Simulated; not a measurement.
# TiTe2: further runs on a relaxed guess, part 2 of 3

This session takes a relaxed cell of TiTe2 and sets out to see whether it has a gap, which orbitals make up the states near it and how charge is shared, tighten the relaxation and compute its phonons.

DFT PBE+D3(BJ), scalar-relativistic, plane waves, PAW. The steps go on from the part before.

### 4 Relaxing to 0.001 eV/Å, on the response runs' mesh and smearing

input.yaml reads:

```yaml
crystal:
  lattice:
    - [3.685061323, 2.887e-07, 0.0]
    - [-1.8425309115, 3.1913565759, 0.0]
    - [0.0, 0.0, 43.64106]
  atoms:
    - { symbol: Ti, position: [0.0, 0.0, 0.20118] }
    - { symbol: Ti, position: [0.0, 0.0, 0.348761] }
    - { symbol: Te, position: [0.6666666667, 0.3333333333, 0.240912] }
    - { symbol: Te, position: [0.3333333333, 0.6666666667, 0.160704] }
    - { symbol: Te, position: [0.3333333333, 0.6666666667, 0.309029] }
    - { symbol: Te, position: [0.6666666667, 0.3333333333, 0.389237] }
  periodic: [true, true, false]
basis:
  ecutwfc: 420
kpoints:
  mp_grid: { grid: [12, 12, 1] }
hamiltonian:
  xc: pbe
  dispersion: d3bj
scf:
  occupations: { method: fermi_dirac, width: 0.15 }
output:
  forces: true
  stress: true
  eigenvalues: true
relax:
  adjacent_minimum: "off"
  f_tol: 0.001
  max_steps: 60
  cell: { stress_2d_tol: 0.005 }
```

The run is started by

```
$ dft run input.yaml --threads 4 --pin off --max-ram 8192MiB --backend cpu --events-out ev --progress --plain --runs-dir out
```

What it wrote:

```text
Warning: RAYON_NUM_THREADS=4 ignored (pool sized by the plan → 4); use --threads N
band count auto-derived: 56 (N_el = 88.0; filled up to band 44; 53 by the electrons, moments and atoms)
Engine: dft, x86_64-unknown-linux-gnu
Pseudopotentials: kind: paw
Pseudopotential: Ti, paw, valence charge 12, recommended cutoff 420 eV (normal), Ti.paw
Pseudopotential: Te, paw, valence charge 16, recommended cutoff 420 eV (normal), Te.paw
Functional definition: PBE
  parameter kappa = 0.804
  parameter beta = 0.06672455060314922
  exchange = pbe_x(kappa = kappa, mu = beta*pi^2/3)
  correlation = pbe_c(beta = beta)
Crystal: 6 atoms, lattice volume = 513.234 Å³
Basis set: ecut = 420 eV, 10069 PW (Γ), exchange–correlation on 50×50×600 points (8 copies of the dense FFT grid, shifted against one another)
Bands: 56, of which v1, the nominal top of the filled ones, is band 44 counted from 1 (43 counted from 0)
Symmetry: 12 space group operations
Space group: P-3m1 (ITA 164), of the structure as read, at distance tolerance 8.0e-5 Å
k-points: 19 of 144
Non-local potential: Ti, projectors of the file, l = 0: 3, l = 1: 2, l = 2: 3, l = 3: 1
Non-local potential: Te, projectors of the file, l = 0: 2, l = 1: 2, l = 2: 2, l = 3: 2
PAW form: soft (Blöchl's): semilocal exchange-correlation on the pseudo side does not see the compensation charge
PAW one-centre angular grid: Ti, 590 points (default); XC on 64 Gauss nodes
PAW one-centre angular grid: Te, 590 points (default); XC on 64 Gauss nodes
Initial density: superposition of atomic densities (neutral atoms: chi_scale 0, normalization atom), corrected by the library's trained network
Initial wavefunctions: pseudopotential atomic-orbital guess
Functional: x = pbe(κ = 0.804, μ = 0.2195149727645171), c = pbe(β = 0.06672455060314922)
SCF iter   1: F=—  HF=-32925.979588 eV  |F-HF|=—  |Δ(HF+E_count)|=         —  Δρ=1.38e-3  dr2=5.07e-2  ethr=1.77e-3  ⟨swp⟩=14.2  Hψ=6225  notcnv=0
preconditioner: auto → LDOS  [metal: Δε(μ)=0.040 eV  Ē_g=6.946 eV  σ=0.150 eV  W_gap=0.07  n_scr=70 (ndim 8)  ℏωp=9.3 eV  f_vac=0.683  D(μ)=2.81/eV (n_scr^D=12)  β→1.0]
SCF iter   2: F=—  HF=-32925.980814 eV  |F-HF|=—  |Δ(HF+E_count)|=   1.23e-3  Δρ=1.24e-3  dr2=5.76e-2  ethr=5.77e-5  ⟨swp⟩=3.7  Hψ=2843  notcnv=0
SCF iter   3: F=—  HF=-32925.975539 eV  |F-HF|=—  |Δ(HF+E_count)|=   5.27e-3  Δρ=2.65e-4  dr2=1.05e-3  ethr=5.77e-5  ⟨swp⟩=2.1  Hψ=1344  notcnv=0
SCF iter   4: F=—  HF=-32925.975553 eV  |F-HF|=—  |Δ(HF+E_count)|=   1.37e-5  Δρ=8.97e-5  dr2=8.22e-5  ethr=1.19e-6  ⟨swp⟩=3.9  Hψ=2565  notcnv=0
SCF iter   5: F=—  HF=-32925.975524 eV  |F-HF|=—  |Δ(HF+E_count)|=   2.89e-5  Δρ=2.86e-5  dr2=9.27e-6  ethr=9.35e-8  ⟨swp⟩=3.0  Hψ=2251  notcnv=0
SCF iter   6: F=—  HF=-32925.975525 eV  |F-HF|=—  |Δ(HF+E_count)|=   9.21e-7  Δρ=1.26e-5  dr2=2.04e-6  ethr=1.05e-8  ⟨swp⟩=3.2  Hψ=2313  notcnv=0
SCF iter   7: F=—  HF=-32925.975525 eV  |F-HF|=—  |Δ(HF+E_count)|=   3.83e-8  Δρ=4.18e-6  dr2=1.38e-7  ethr=2.32e-9  ⟨swp⟩=3.3  Hψ=2144  notcnv=0
SCF iter   8: F=-32925.975525 eV  HF=-32925.975525 eV  |F-HF|=1.41e-8  |Δ(HF+E_count)|=   1.01e-7  Δρ=1.19e-6  dr2=2.48e-8  ethr=1.14e-10  ⟨swp⟩=13.3  Hψ=5363  notcnv=0
SCF 1 converged in 8 iterations: F = -32925.975525 eV  dr2 = 2.48e-8
relax step   1: F+E_penalty+E_count = -32925.97552529 eV  Δ(F+E_penalty+E_count) = +0.000e0 eV  max|allowed force component| = 3.354e-2 eV/Å  Δτ_max = 0.0000 Å  P = -0.053 N/m  Ω = 513.234 Å³  fix = [c, alpha, beta]  reactions: c -0.000 N/m  (8 SCF iters, dr2 threshold 1.00e-7 eV, accepted)
Crystal: 6 atoms, lattice volume = 511.061 Å³
Basis set: ecut = 420 eV, 9973 PW (Γ), exchange–correlation on 50×50×600 points (8 copies of the dense FFT grid, shifted against one another)
Initial density: handed on by an earlier stage of this run
Initial wavefunctions: those handed on with the density
iter 1 solved again at ethr=2.29e-6 eV; its pass at ethr=3.10e-3 eV (dr2=2.01e-3 eV) is discarded
SCF iter   1: F=—  HF=-32925.975644 eV  |F-HF|=—  |Δ(HF+E_count)|=         —  Δρ=6.71e-4  dr2=1.95e-3  ethr=2.29e-6  ⟨swp⟩=3.9  Hψ=6392  notcnv=0
preconditioner: auto → LDOS  [metal: Δε(μ)=0.084 eV  Ē_g=6.914 eV  σ=0.150 eV  W_gap=0.14  n_scr=70 (ndim 8)  ℏωp=9.3 eV  f_vac=0.681  D(μ)=2.93/eV (n_scr^D=14)  β→1.0]
SCF iter   2: F=—  HF=-32925.975643 eV  |F-HF|=—  |Δ(HF+E_count)|=   5.98e-7  Δρ=2.45e-4  dr2=2.51e-4  ethr=2.22e-6  ⟨swp⟩=2.1  Hψ=1703  notcnv=0
SCF iter   3: F=—  HF=-32925.975569 eV  |F-HF|=—  |Δ(HF+E_count)|=   7.35e-5  Δρ=9.82e-5  dr2=7.12e-5  ethr=2.86e-7  ⟨swp⟩=3.0  Hψ=2135  notcnv=0
SCF iter   4: F=—  HF=-32925.975527 eV  |F-HF|=—  |Δ(HF+E_count)|=   4.27e-5  Δρ=1.85e-5  dr2=4.61e-6  ethr=8.09e-8  ⟨swp⟩=3.0  Hψ=1971  notcnv=0
SCF iter   5: F=—  HF=-32925.975516 eV  |F-HF|=—  |Δ(HF+E_count)|=   1.03e-5  Δρ=4.38e-6  dr2=1.58e-7  ethr=5.24e-9  ⟨swp⟩=3.1  Hψ=1725  notcnv=0
SCF iter   6: F=-32925.975517 eV  HF=-32925.975517 eV  |F-HF|=3.85e-8  |Δ(HF+E_count)|=   2.02e-7  Δρ=1.49e-6  dr2=1.97e-8  ethr=7.99e-11  ⟨swp⟩=13.6  Hψ=5670  notcnv=0
SCF 2 converged in 6 iterations: F = -32925.975517 eV  dr2 = 1.97e-8
relax step   2: F+E_penalty+E_count = -32925.97551657 eV  Δ(F+E_penalty+E_count) = +8.714e-6 eV  max|allowed force component| = 6.269e-2 eV/Å  Δτ_max = 0.0265 Å  P = -0.191 N/m  Ω = 511.061 Å³  energy of the carried Pulay correction = +9.865e-5 eV  fix = [c, alpha, beta]  (6 SCF iters, dr2 threshold 7.03e-8 eV, rejected (line search))
Crystal: 6 atoms, lattice volume = 512.019 Å³
Basis set: ecut = 420 eV, 10021 PW (Γ), exchange–correlation on 50×50×600 points (8 copies of the dense FFT grid, shifted against one another)
iter 1 solved again at ethr=6.53e-7 eV; its pass at ethr=3.10e-3 eV (dr2=5.74e-4 eV) is discarded
SCF iter   1: F=—  HF=-32925.976168 eV  |F-HF|=—  |Δ(HF+E_count)|=         —  Δρ=3.41e-4  dr2=5.97e-4  ethr=6.53e-7  ⟨swp⟩=4.2  Hψ=6164  notcnv=0
preconditioner: auto → LDOS  [metal: Δε(μ)=0.076 eV  Ē_g=6.917 eV  σ=0.150 eV  W_gap=0.12  n_scr=70 (ndim 8)  ℏωp=9.3 eV  f_vac=0.682  D(μ)=2.92/eV (n_scr^D=14)  β→1.0]
SCF iter   2: F=—  HF=-32925.976152 eV  |F-HF|=—  |Δ(HF+E_count)|=   1.66e-5  Δρ=1.44e-4  dr2=1.33e-4  ethr=6.53e-7  ⟨swp⟩=2.2  Hψ=1630  notcnv=0
SCF iter   3: F=—  HF=-32925.976138 eV  |F-HF|=—  |Δ(HF+E_count)|=   1.40e-5  Δρ=5.09e-5  dr2=2.13e-5  ethr=1.51e-7  ⟨swp⟩=3.0  Hψ=2081  notcnv=0
SCF iter   4: F=—  HF=-32925.976111 eV  |F-HF|=—  |Δ(HF+E_count)|=   2.69e-5  Δρ=8.86e-6  dr2=1.10e-6  ethr=2.42e-8  ⟨swp⟩=2.8  Hψ=1860  notcnv=0
SCF iter   5: F=—  HF=-32925.976107 eV  |F-HF|=—  |Δ(HF+E_count)|=   3.43e-6  Δρ=1.75e-6  dr2=1.12e-8  ethr=1.25e-9  ⟨swp⟩=2.9  Hψ=1764  notcnv=0
SCF iter   6: F=—  HF=-32925.976107 eV  |F-HF|=—  |Δ(HF+E_count)|=   6.53e-8  Δρ=6.20e-7  dr2=4.46e-9  ethr=1.28e-11  ⟨swp⟩=4.0  Hψ=2479  notcnv=0
SCF iter   7: F=—  HF=-32925.976107 eV  |F-HF|=—  |Δ(HF+E_count)|=   5.97e-9  Δρ=2.10e-7  dr2=2.71e-10  ethr=5.07e-12  ⟨swp⟩=3.4  Hψ=2361  notcnv=0
SCF iter   8: F=—  HF=-32925.976107 eV  |F-HF|=—  |Δ(HF+E_count)|=   1.64e-9  Δρ=5.05e-8  dr2=8.80e-12  ethr=3.08e-13 (applied; sched 1.00e-12)  ⟨swp⟩=2.8  Hψ=2118  notcnv=0
SCF iter   9: F=—  HF=-32925.976107 eV  |F-HF|=—  |Δ(HF+E_count)|=  6.04e-10  Δρ=1.83e-8  dr2=3.11e-12  ethr=1.00e-14 (applied; sched 1.00e-12)  ⟨swp⟩=3.7  Hψ=2630  notcnv=0
iter 10 did not close the SCF: its close was put off until two iterations running show no level that it waits for move by more than its bar (scf_convergence_deferred on its scf_iter line)
SCF iter  10: F=-32925.976107 eV  HF=-32925.976107 eV  |F-HF|=2.91e-11  |Δ(HF+E_count)|=  7.28e-12  Δρ=4.44e-9  dr2=1.16e-13  ethr=1.00e-12  ⟨swp⟩=7.8  Hψ=6160  notcnv=0
SCF iter  11: F=-32925.976107 eV  HF=-32925.976107 eV  |F-HF|=1.89e-10  |Δ(HF+E_count)|=  5.09e-11  Δρ=1.31e-9  dr2=4.70e-15  ethr=1.00e-12  ⟨swp⟩=3.6  Hψ=4599  notcnv=0
SCF 3 converged in 11 iterations: F = -32925.976107 eV  dr2 = 4.70e-15
relax step   3: F+E_penalty+E_count = -32925.97610726 eV  Δ(F+E_penalty+E_count) = -5.820e-4 eV  max|allowed force component| = 2.031e-3 eV/Å  Δτ_max = 0.0127 Å  P = -0.060 N/m  Ω = 512.019 Å³  energy of the carried Pulay correction = +5.510e-5 eV  fix = [c, alpha, beta]  reactions: c -0.000 N/m  (11 SCF iters, accepted)
[... 11 lines left out ...]
relax step   4: F+E_penalty+E_count = -32925.97617791 eV  Δ(F+E_penalty+E_count) = -7.065e-5 eV  max|allowed force component| = 1.343e-3 eV/Å  Δτ_max = 0.0046 Å  P = -0.004 N/m  Ω = 511.447 Å³  energy of the carried Pulay correction = +8.112e-5 eV  fix = [c, alpha, beta]  reactions: c -0.000 N/m  (6 SCF iters, dr2 threshold 2.28e-9 eV, accepted)
[... 10 lines left out ...]
relax step   5: F+E_penalty+E_count = -32925.97618184 eV  Δ(F+E_penalty+E_count) = -3.931e-6 eV  max|allowed force component| = 2.074e-3 eV/Å  Δτ_max = 0.0010 Å  P = -0.000 N/m  Ω = 511.381 Å³  energy of the carried Pulay correction = +8.408e-5 eV  fix = [c, alpha, beta]  reactions: c -0.000 N/m  (6 SCF iters, dr2 threshold 1.13e-10 eV, accepted)
[... 8 lines left out ...]
relax step   6: F+E_penalty+E_count = -32925.97618256 eV  Δ(F+E_penalty+E_count) = -7.183e-7 eV  max|allowed force component| = 5.200e-5 eV/Å  Δτ_max = 0.0003 Å  P = +0.000 N/m  Ω = 511.374 Å³  energy of the carried Pulay correction = +8.440e-5 eV  fix = [c, alpha, beta]  reactions: c +0.000 N/m  (5 SCF iters, dr2 threshold 2.69e-10 eV, accepted)
Initial wavefunctions: pseudopotential atomic-orbital guess (no wavefunctions were taken with the density)
iter 1 solved again at ethr=9.36e-7 eV; its pass at ethr=3.10e-3 eV (dr2=8.23e-4 eV) is discarded
SCF iter   1: F=—  HF=-32925.976125 eV  |F-HF|=—  |Δ(HF+E_count)|=         —  Δρ=1.87e-6  dr2=1.13e-8  ethr=9.36e-7  ⟨swp⟩=5.2  Hψ=9666  notcnv=0
eigensolver tolerance schedule: the retry pair's looser diagonalisation over-reported the residual by 72992.39 of it (diagonalisation noise at an unbounded share of the residual, at the tolerance the schedule requests for it); recorded, not acted on — ethr = c·dr2/N_el stays at c = 1.0e-1
SCF iter   2: F=—  HF=-32925.976094 eV  |F-HF|=—  |Δ(HF+E_count)|=   3.14e-5  Δρ=1.42e-6  dr2=4.17e-8  ethr=1.28e-11  ⟨swp⟩=6.9  Hψ=4708  notcnv=0
SCF iter   3: F=—  HF=-32925.976094 eV  |F-HF|=—  |Δ(HF+E_count)|=   4.83e-9  Δρ=6.07e-7  dr2=1.98e-9  ethr=1.28e-11  ⟨swp⟩=2.8  Hψ=2032  notcnv=0
SCF iter   4: F=—  HF=-32925.976094 eV  |F-HF|=—  |Δ(HF+E_count)|=  4.37e-11  Δρ=2.71e-7  dr2=7.72e-10  ethr=2.25e-12  ⟨swp⟩=3.2  Hψ=2494  notcnv=0
SCF iter   5: F=—  HF=-32925.976094 eV  |F-HF|=—  |Δ(HF+E_count)|=   1.43e-9  Δρ=6.75e-8  dr2=4.44e-11  ethr=8.78e-13 (applied; sched 1.00e-12)  ⟨swp⟩=3.3  Hψ=2209  notcnv=0
SCF iter   6: F=—  HF=-32925.976094 eV  |F-HF|=—  |Δ(HF+E_count)|=  5.24e-10  Δρ=2.08e-8  dr2=2.92e-12  ethr=5.05e-14 (applied; sched 1.00e-12)  ⟨swp⟩=3.7  Hψ=2519  notcnv=0
SCF iter   7: F=—  HF=-32925.976094 eV  |F-HF|=—  |Δ(HF+E_count)|=  1.09e-10  Δρ=6.28e-9  dr2=1.75e-13  ethr=3.32e-15 (applied; sched 1.00e-12)  ⟨swp⟩=3.6  Hψ=2361  notcnv=0
SCF iter   8: F=-32925.976094 eV  HF=-32925.976094 eV  |F-HF|=3.13e-10  |Δ(HF+E_count)|=  2.18e-11  Δρ=1.22e-9  dr2=6.78e-15  ethr=1.00e-12  ⟨swp⟩=10.4  Hψ=4546  notcnv=0
SCF 7 converged in 8 iterations: F = -32925.976094 eV  dr2 = 6.78e-15
relax step   7: F+E_penalty+E_count = -32925.97609364 eV  Δ(F+E_penalty+E_count) = +8.892e-5 eV  max|allowed force component| = 5.233e-5 eV/Å  Δτ_max = 0.0000 Å  P = +0.000 N/m  Ω = 511.374 Å³  fix = [c, alpha, beta]  reactions: c +0.000 N/m  stress off target by 3.86e-4 N/m on what of the cell is left free  SCF on the basis re-selected at this cell (its energy is not comparable with the rows above)  (8 SCF iters)
basis re-selected at this cell: Δ(F+E_penalty+E_count) = +8.892e-5 eV, ΔP = +0.000 N/m vs the last step (what re-selecting the basis moved, of the pressure what is left beyond the Pulay correction that the steps carried, after the strain that the cell walked since its last selection, with what the two solves' SCF thresholds leave and, on support functions, any second-order correction that the steps lacked; it is no measure of the basis error at this ecutwfc). This SCF's stress stands 3.86e-4 N/m from its target on what of the cell is left free (relax.cell.stress_2d_tol is 5.00e-3 N/m) and its largest allowed force component is 5.23e-5 eV/Å (relax.f_tol is 1.00e-3 eV/Å): within both
SCF converged after 8 iterations
Free energy (F): -32925.976094 eV
Harris-Foulkes:  -32925.976094 eV  (|F-HF|=3.13e-10)
Internal energy: -32925.751962 eV  (E = F + TS)
E sigma→0 (E₀):  -32925.864028 eV
Entropy (-TS):   -0.224131 eV (-37.355 meV/atom)
Fermi energy:    -4.831488 eV
--- Per-component energies (eV) ---
  E_band       = -2662.278638
  E_kinetic    = 1268.828152
  E_local      = -410481.737682  (includes V_loc(G=0)·N_el)
  E_nonlocal   = -1223.693608
  E_hartree    = 205149.947378
  E_xc         = -693.915000
  E_vxc        = -662.942877  (∫ρ·V_xc dr)
  E_paw        = -20745.361986  (= ΣΔE_a)
  E_vpaw       = -1862.626916  (= ΣTr[D̂ρ^β])
  E_aug_tail   = -0.000474  (compensation charges beyond the density's cutoff)
  E_ewald      = 193802.801800
  E_disp       = -2.620542  (pairwise vdW)
  E_smearing   = -0.224131  (= −TS)
  E_closure    = 0.000000  (closes the sum)
  Σ components = -32925.976094   (vs F -32925.976094, Δ=0.00e0)
--- Forces (eV/Å), atoms counted from 1 ---
  atom   1  Ti     0.00000000    -0.00000000    -0.00005233
  atom   2  Ti    -0.00000000     0.00000000     0.00005233
  atom   3  Te     0.00000000     0.00000000     0.00001717
  atom   4  Te    -0.00000000     0.00000000    -0.00001339
  atom   5  Te    -0.00000000    -0.00000000    -0.00001717
  atom   6  Te     0.00000000    -0.00000000     0.00001339
  max |Σ_I F_I| component: 6.94e-18 eV/Å
--- 2D stress c σ (N/m, compression-positive) ---
        0.000386      -0.000000      -0.000000
       -0.000000       0.000386       0.000000
       -0.000000       0.000000       0.000000
  P = ½ c Tr σ = 0.0004 N/m
--- Band table (eV; the first three rows and the last of 19) ---
  k-point 0: bands = ["-62.1374", "-62.1374", "-41.4130", "-41.4130", "-41.4112", "-41.4112", "-41.3828", "-41.3828", "-41.3804", "-41.3804", "-41.3700", "-41.3685", "-41.2629", "-41.2629", "-41.2629", "-41.2629", "-41.2099", "-41.2099", "-41.2098", "-41.2098", "-41.1884", "-41.1883", "-38.3901", "-38.3901", "-38.3901", "-38.3901", "-38.3721", "-38.3721", "-17.3842", "-16.9581", "-16.4368", "-16.0737", "-9.9304", "-8.8101", "-7.0367", "-6.2298", "-6.2298", "-6.1835", "-6.1835", "-5.5292", "-4.4602", "-4.3085", "-4.3085", "-4.3023", "-4.3023", "-3.8122", "-3.6457", "-3.6457", "-3.4478", "-3.4478", "-1.4497 (-1.4497°)", "-1.4497 (-1.4497°)", "-1.2017 (-1.2017°)", "-1.2017 (-1.2017°)", "-0.5660", "-0.5018"]
  k-point 1: bands = ["-62.1371", "-62.1371", "-41.4130", "-41.4123", "-41.4112", "-41.4103", "-41.3831", "-41.3830", "-41.3808", "-41.3804", "-41.3694", "-41.3681", "-41.2629", "-41.2629", "-41.2620", "-41.2620", "-41.2102", "-41.2102", "-41.2100", "-41.2100", "-41.1879", "-41.1879", "-38.3942", "-38.3942", "-38.3909", "-38.3909", "-38.3705", "-38.3705", "-17.3016", "-16.8761", "-16.3738", "-16.0206", "-9.8378", "-8.7290", "-7.1918", "-6.5096", "-6.2285", "-6.1686", "-6.1363", "-5.4249", "-4.8693", "-4.7608", "-4.5751", "-4.5131", "-4.4259", "-4.1278", "-3.5702", "-3.4768", "-3.3055", "-3.2832", "-1.8993", "-1.6683 (-1.6682°)", "-1.5809 (-1.5809°)", "-1.2946 (-1.2946°)", "-0.4355", "-0.3850"]
  k-point 2: bands = ["-62.1364", "-62.1364", "-41.4131", "-41.4114", "-41.4102", "-41.4081", "-41.3841", "-41.3834", "-41.3817", "-41.3804", "-41.3680", "-41.3670", "-41.2630", "-41.2630", "-41.2597", "-41.2597", "-41.2112", "-41.2112", "-41.2104", "-41.2103", "-41.1868", "-41.1868", "-38.4053", "-38.4053", "-38.3931", "-38.3931", "-38.3662", "-38.3661", "-17.0607", "-16.6381", "-16.1919", "-15.8696", "-9.5724", "-8.5100", "-7.5634", "-7.0581", "-6.2455", "-6.1592", "-6.1497", "-6.1291", "-5.8931", "-5.3195", "-4.9892", "-4.8728", "-4.5139", "-4.2912", "-3.6084", "-3.3327", "-3.2204", "-3.1600", "-2.4103", "-2.1712", "-1.7959", "-1.4645 (-1.4645°)", "-0.1159", "-0.0832"]
  k-point 18: bands = ["-62.1329", "-62.1329", "-41.4090", "-41.4063", "-41.4048", "-41.4048", "-41.3860", "-41.3859", "-41.3859", "-41.3807", "-41.3621", "-41.3621", "-41.2571", "-41.2571", "-41.2546", "-41.2546", "-41.2149", "-41.2149", "-41.2130", "-41.2130", "-41.1816", "-41.1816", "-38.4312", "-38.4312", "-38.4301", "-38.4301", "-38.3456", "-38.3455", "-15.2196", "-15.2196", "-14.9903", "-14.9903", "-9.0939", "-8.9465", "-8.9465", "-8.6956", "-8.5165", "-8.5165", "-7.9263", "-7.5078", "-7.0256", "-7.0256", "-6.6967", "-6.6967", "-3.6691", "-3.6691", "-3.5828", "-3.5772", "-3.3948", "-3.3948", "-2.4643", "-2.4643", "-1.9476", "-1.9476", "-0.5262", "0.7992"]
  ° read free of the cell's end (the report's vacuum.weakly_bound_levels)
--- Relaxed structure (6 steps of the walk, 5 accepted, 1 SCFs on fresh bases) ---
  F+E_penalty+E_count = -32925.97609364 eV   max|allowed force component| = 5.233e-5 eV/Å   (the final SCF, on the basis selected at the relaxed cell)
  cell:  # Å, volume = 511.3745 Å³
    - [3.678379664801002, 2.8816412631548e-7, 8.833435657390001e-91]
    - [-1.8391900819579547, 3.1855700903996924, -1.688767016192258e-90]
    - [1.0461170411317754e-89, -1.7053736093697133e-89, 43.64106]
  atoms:
    - { symbol: Ti, position: [1.0258310362789675e-26, 2.0516621271666246e-26, 0.20092124808922573] }
    - { symbol: Ti, position: [-1.0258310418153433e-26, -2.051662128476325e-26, 0.3490197519107743] }
    - { symbol: Te, position: [0.6666666666666666, 0.33333333333333337, 0.240813213341452] }
    - { symbol: Te, position: [0.33333333333333337, 0.6666666666666667, 0.1602818900881009] }
    - { symbol: Te, position: [0.33333333333333337, 0.6666666666666667, 0.309127786658548] }
    - { symbol: Te, position: [0.6666666666666666, 0.33333333333333337, 0.3896591099118991] }
```

It took 71 s on 4 threads of Intel Xeon Platinum 8259CL at 2.50GHz (Skylake/Cascade Lake), shared host; peak memory 1.4 GiB.

The steps of the relaxation:

| step | energy from step 1 (eV/cell) | largest force component (eV/Å) | area (Å²) |
| --- | --- | --- | --- |
| 1 | 0.0000 | 0.0335 | 11.760 |
| 2 | 0.0000 | 0.0627 | 11.711 |
| 3 | -0.0006 | 0.0020 | 11.733 |
| 4 | -0.0007 | 0.0013 | 11.719 |
| 5 | -0.0007 | 0.0021 | 11.718 |
| 6 | -0.0007 | 0.0001 | 11.718 |
| 7 | -0.0006 | 0.0001 | 11.718 |

Step 1 is the start. The plane-wave basis is chosen anew at step 7, where the geometry repeats and the energy can jump. Not accepted: step 2.

```csv
,before,after
a (Å),3.685,3.678
b (Å),3.685,3.678
γ (°),120.0,120.0
area (Å²/atom),1.96,1.95
thickness between outermost nuclei (Å),9.97,10.01
shortest distance (Å),2.745,2.746
layer group,p-3m1 (No. 72),p-3m1 (No. 72)
```

### 5 Variant: dispersion d4

input.yaml reads:

```yaml
crystal:
  lattice:
    - [3.6783796648, 2.882e-07, 0.0]
    - [-1.839190082, 3.1855700904, 0.0]
    - [0.0, 0.0, 43.64106]
  atoms:
    - { symbol: Ti, position: [0.0, 0.0, 0.2009212481] }
    - { symbol: Ti, position: [0.0, 0.0, 0.3490197519] }
    - { symbol: Te, position: [0.6666666667, 0.3333333333, 0.2408132133] }
    - { symbol: Te, position: [0.3333333333, 0.6666666667, 0.1602818901] }
    - { symbol: Te, position: [0.3333333333, 0.6666666667, 0.3091277867] }
    - { symbol: Te, position: [0.6666666667, 0.3333333333, 0.3896591099] }
  periodic: [true, true, false]
basis:
  ecutwfc: 420
kpoints:
  mp_grid: { grid: [12, 12, 1] }
hamiltonian:
  xc: pbe
  dispersion: d4
scf:
  occupations: { method: fermi_dirac, width: 0.15 }
output:
  forces: true
  eigenvalues: true
  stress: true
```

The run is started by

```
$ dft run input.yaml --threads 4 --pin off --max-ram 8192MiB --backend cpu --events-out ev --progress --plain --runs-dir out
```

What it wrote, shortened:

```text
Warning: RAYON_NUM_THREADS=4 ignored (pool sized by the plan → 4); use --threads N
band count auto-derived: 56 (N_el = 88.0; filled up to band 44; 53 by the electrons, moments and atoms)
[...]
[... 4 set-up lines as earlier in the session ...]
[...]
Crystal: 6 atoms, lattice volume = 511.374 Å³
[...]
  atom   4  Te     0.00000000    -0.00000000     0.00729213
  atom   5  Te     0.00000000    -0.00000000     0.03309147
  atom   6  Te    -0.00000000     0.00000000    -0.00729213
[...]
--- 2D stress c σ (N/m, compression-positive) ---
        0.784457      -0.000000       0.000000
       -0.000000       0.784457       0.000000
        0.000000       0.000000       0.000000
  P = ½ c Tr σ = 0.7845 N/m
--- Band table (eV; the first three rows and the last of 19) ---
[...]
  ° read free of the cell's end (the report's vacuum.weakly_bound_levels)
```

It took 9.4 s on 4 threads of Intel Xeon Platinum 8259CL at 2.50GHz (Skylake/Cascade Lake), shared host; peak memory 1.3 GiB.

| run | ending | energy change | gap (eV) | force (eV/Å) | cycles | time |
| --- | --- | --- | --- | --- | --- | --- |
| step 4 | converged | 0 | 0.00 | 0.00 | 50 | 71 s |
| variant | converged | +63.3 meV/atom (offset of the dispersion model) | 0.00 | 0.03 | 7 | 9.4 s |

Changing the dispersion term moves the energy by +63.3 meV/atom, and the largest force goes from 0.00 to 0.03 eV/Å.

(Continued in part 3 of 3.)
